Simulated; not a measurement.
A first try at harmonic frequencies at the relaxed geometry of C2H3OSb, SMILES C#C[O][SbH2], using the program, Python API.

`freq.py`:
```python
import dft as az
from ase import Atoms
import numpy as np

atoms = Atoms(["C", "C", "O", "Sb", "H", "H", "H"], positions=[
    (1.9003, 0.0203, 0.3535),
    (0.7843, -0.4916, 0.4608),
    (-0.4501, -1.1145, 0.5835),
    (-2.0226, -0.3005, -0.2558),
    (2.7877, 0.5447, 0.2185),
    (-1.707, 1.3064, 0.3658),
    (2.2003, 0.0203, 0.3535),
])
mol = az.Crystal.molecule_from_ase(atoms)

job = (
    mol.calculation()
    .basis(gaussian="def2-SVP")
    .functional("hf")
)
symbols = [site.symbol for site in mol.cartesian_sites]
start = np.array([site.position_ang for site in mol.cartesian_sites], dtype=float)
def progress(event):
    if event["event"] == "relax_step":
        row = event["data"]
        print(f"step {row['step']:3d}  E = {row['lagrangian_ev']:.6f} eV  max force {row['allowed_force_max_ev_ang']:.4f} eV/A")


r = job.relax(force_tolerance=0.003, max_steps=30).session().plan().execute(on_event=progress).report
end = np.array(r["positions_ang"])

print("bond        before    after (A)")
for i, j in [(0, 1), (0, 4), (0, 6), (1, 2), (2, 3), (3, 5)]:
    d0, d1 = (np.linalg.norm(xyz[i] - xyz[j]) for xyz in (start, end))
    print(f"{symbols[i]}{i}-{symbols[j]}{j}".ljust(10), f"{d0:8.4f} {d1:8.4f}")

minimum = az.Crystal.molecule()
for symbol, xyz in zip(symbols, end):
    minimum = minimum.atom(symbol, xyz.tolist())
vibrating = minimum.calculation()
vibrating = vibrating.basis(gaussian="def2-SVP")
vibrating = vibrating.functional("hf")
vibrating = vibrating.phonons(temperatures=(200, 600, 100))
vib = vibrating.run(threads=1, pin="off").report["vibrations"]
sums = vib["harmonic_sums"]
modes = [m["omega_inv_cm"] for m in sums["modes_at_gamma"] if m["rigid_motion"] == "no"]
for number, w in enumerate(modes, start=1):
    print(f"mode {number:2d} {w:9.1f} 1/cm {w / 8065.544 * 1000:8.2f} meV")
print("imaginary modes:", sum(w < 0 for w in modes), " zero-point energy:", round(sums["zero_point_energy_ev"], 4), "eV")
print("T (K)   F_vib (eV)   S_vib (meV/K)   C_vib (meV/K)")
for row in zip(sums["temperatures_k"], sums["vibrational_free_energy_ev"], vib["entropy_ev_per_k"], vib["heat_capacity_ev_per_k"]):
    print(f"{row[0]:6.1f} {row[1]:11.4f} {1000 * row[2]:13.4f} {1000 * row[3]:15.4f}")
```

```console
$ python freq.py
step   1  E = -10548.147763 eV  max force 639.8668 eV/A
step   2  E = -10632.990743 eV  max force 49.5185 eV/A
step   3  E = -10638.033422 eV  max force 37.0149 eV/A
step   4  E = -10643.042265 eV  max force 13.6348 eV/A
step   5  E = -10645.894247 eV  max force 6.4374 eV/A
step   6  E = -10647.569284 eV  max force 6.0434 eV/A
step   7  E = -10648.508238 eV  max force 4.7029 eV/A
step   8  E = -10648.801677 eV  max force 4.4645 eV/A
step   9  E = -10649.281685 eV  max force 3.6798 eV/A
step  10  E = -10649.937472 eV  max force 1.2434 eV/A
step  11  E = -10650.093889 eV  max force 0.4020 eV/A
step  12  E = -10650.139727 eV  max force 0.1338 eV/A
step  13  E = -10650.144219 eV  max force 0.0361 eV/A
step  14  E = -10650.142925 eV  max force 0.2224 eV/A
step  15  E = -10650.145867 eV  max force 0.0426 eV/A
step  16  E = -10650.145599 eV  max force 0.2416 eV/A
step  17  E = -10650.147249 eV  max force 0.0221 eV/A
step  18  E = -10650.147862 eV  max force 0.0847 eV/A
step  19  E = -10650.146885 eV  max force 0.2087 eV/A
step  20  E = -10650.149406 eV  max force 0.0552 eV/A
step  21  E = -10650.150652 eV  max force 0.0307 eV/A
step  22  E = -10650.152062 eV  max force 0.0609 eV/A
step  23  E = -10650.153082 eV  max force 0.1823 eV/A
step  24  E = -10650.153523 eV  max force 0.1802 eV/A
step  25  E = -10650.156525 eV  max force 0.2404 eV/A
step  26  E = -10650.159040 eV  max force 0.0565 eV/A
step  27  E = -10650.159278 eV  max force 0.0583 eV/A
step  28  E = -10650.144140 eV  max force 0.5377 eV/A
step  29  E = -10650.161631 eV  max force 0.0220 eV/A
step  30  E = -10650.161234 eV  max force 0.1816 eV/A
Traceback (most recent call last):
  File "freq.py", line 29, in <module>
    r = job.relax(force_tolerance=0.003, max_steps=30).session().plan().execute(on_event=progress).report
        ~~~~~~~~~~~~~~~~~~~~~~~~~~~~~~~~~~~~~~~~~~~~~~~~~~~~~~~~~~~~~~~~~~~~~~~^^^^^^^^^^^^^^^^^^^
  ...
dft.NonConvergedError: geometry relaxation did not converge after 30 steps: max|allowed force component| = 2.20e-2 eV/Å (threshold 3.0e-3). Raise `relax.max_steps` over both its present limit and 30, loosen `relax.f_tol`, or start from a geometry closer to equilibrium. Where this run's directory can be resumed (`checkpoint.write`), a resume goes on for up to `relax.max_steps` more
$ echo $?
1
```
(Library frames cut from the traceback.)

Find the fault and give the corrected script.

The fault: two atoms almost overlap. The cap on steps that the faulty run carried goes too. The change:

```diff
--- before
+++ after
@@ -11,3 +11,3 @@
     (-1.707, 1.3064, 0.3658),
-    (2.2003, 0.0203, 0.3535),
+    (-1.2313, -0.033, -1.7719),
 ])
@@ -28,3 +28,3 @@
 
-r = job.relax(force_tolerance=0.003, max_steps=30).session().plan().execute(on_event=progress).report
+r = job.relax(force_tolerance=0.003).session().plan().execute(on_event=progress).report
 end = np.array(r["positions_ang"])
@@ -32,3 +32,3 @@
 print("bond        before    after (A)")
-for i, j in [(0, 1), (0, 4), (0, 6), (1, 2), (2, 3), (3, 5)]:
+for i, j in [(0, 1), (0, 4), (1, 2), (2, 3), (3, 5), (3, 6)]:
     d0, d1 = (np.linalg.norm(xyz[i] - xyz[j]) for xyz in (start, end))
```

After the fix:

`python freq.py` gives:
```text
step   1  E = -10649.475207 eV  max force 5.5994 eV/A
step   2  E = -10649.844363 eV  max force 2.4980 eV/A
step   3  E = -10649.950972 eV  max force 0.7250 eV/A
step   4  E = -10649.961966 eV  max force 0.4010 eV/A
step   5  E = -10649.968922 eV  max force 0.0380 eV/A
step   6  E = -10649.968151 eV  max force 0.1148 eV/A
step   7  E = -10649.969054 eV  max force 0.0045 eV/A
step   8  E = -10649.969057 eV  max force 0.0003 eV/A
bond        before    after (A)
C0-C1        1.2325   1.1923
C0-H4        1.0396   1.0627
C1-O2        1.3881   1.2800
O2-Sb3       1.9595   2.0185
Sb3-H5       1.7516   1.7009
Sb3-H6       1.7310   1.7009
mode  1     112.1 1/cm    13.90 meV
mode  2     140.3 1/cm    17.40 meV
mode  3     460.3 1/cm    57.07 meV
mode  4     563.8 1/cm    69.90 meV
mode  5     623.5 1/cm    77.31 meV
mode  6     685.7 1/cm    85.01 meV
mode  7     708.4 1/cm    87.83 meV
mode  8     748.4 1/cm    92.79 meV
mode  9     764.0 1/cm    94.73 meV
mode 10     941.8 1/cm   116.77 meV
mode 11    1235.7 1/cm   153.20 meV
mode 12    2080.9 1/cm   258.00 meV
mode 13    2085.4 1/cm   258.55 meV
mode 14    2427.8 1/cm   301.01 meV
mode 15    3637.1 1/cm   450.95 meV
imaginary modes: 0  zero-point energy: 1.0672 eV
T (K)   F_vib (eV)   S_vib (meV/K)   C_vib (meV/K)
 200.0      1.0477        0.2356          0.3004
 300.0      1.0163        0.3929          0.4823
 400.0      0.9690        0.5517          0.6214
 500.0      0.9063        0.7020          0.7243
 600.0      0.8290        0.8414          0.8041
```

Reading the output:
- Total energies depend on the basis set; only differences at equal settings carry meaning.
- The frequencies are harmonic and unscaled, in a modest basis. The result belongs to the one conformer reached from this start, and soft torsions count as harmonic oscillators.
- def2 sets replace the cores of elements past krypton by effective core potentials.
- Timing: 65 s on 1 thread of Arm Neoverse V2, on a shared host, peak memory 0.25 GiB.

(Lines on the test bed's own set-up are left out of the output.)
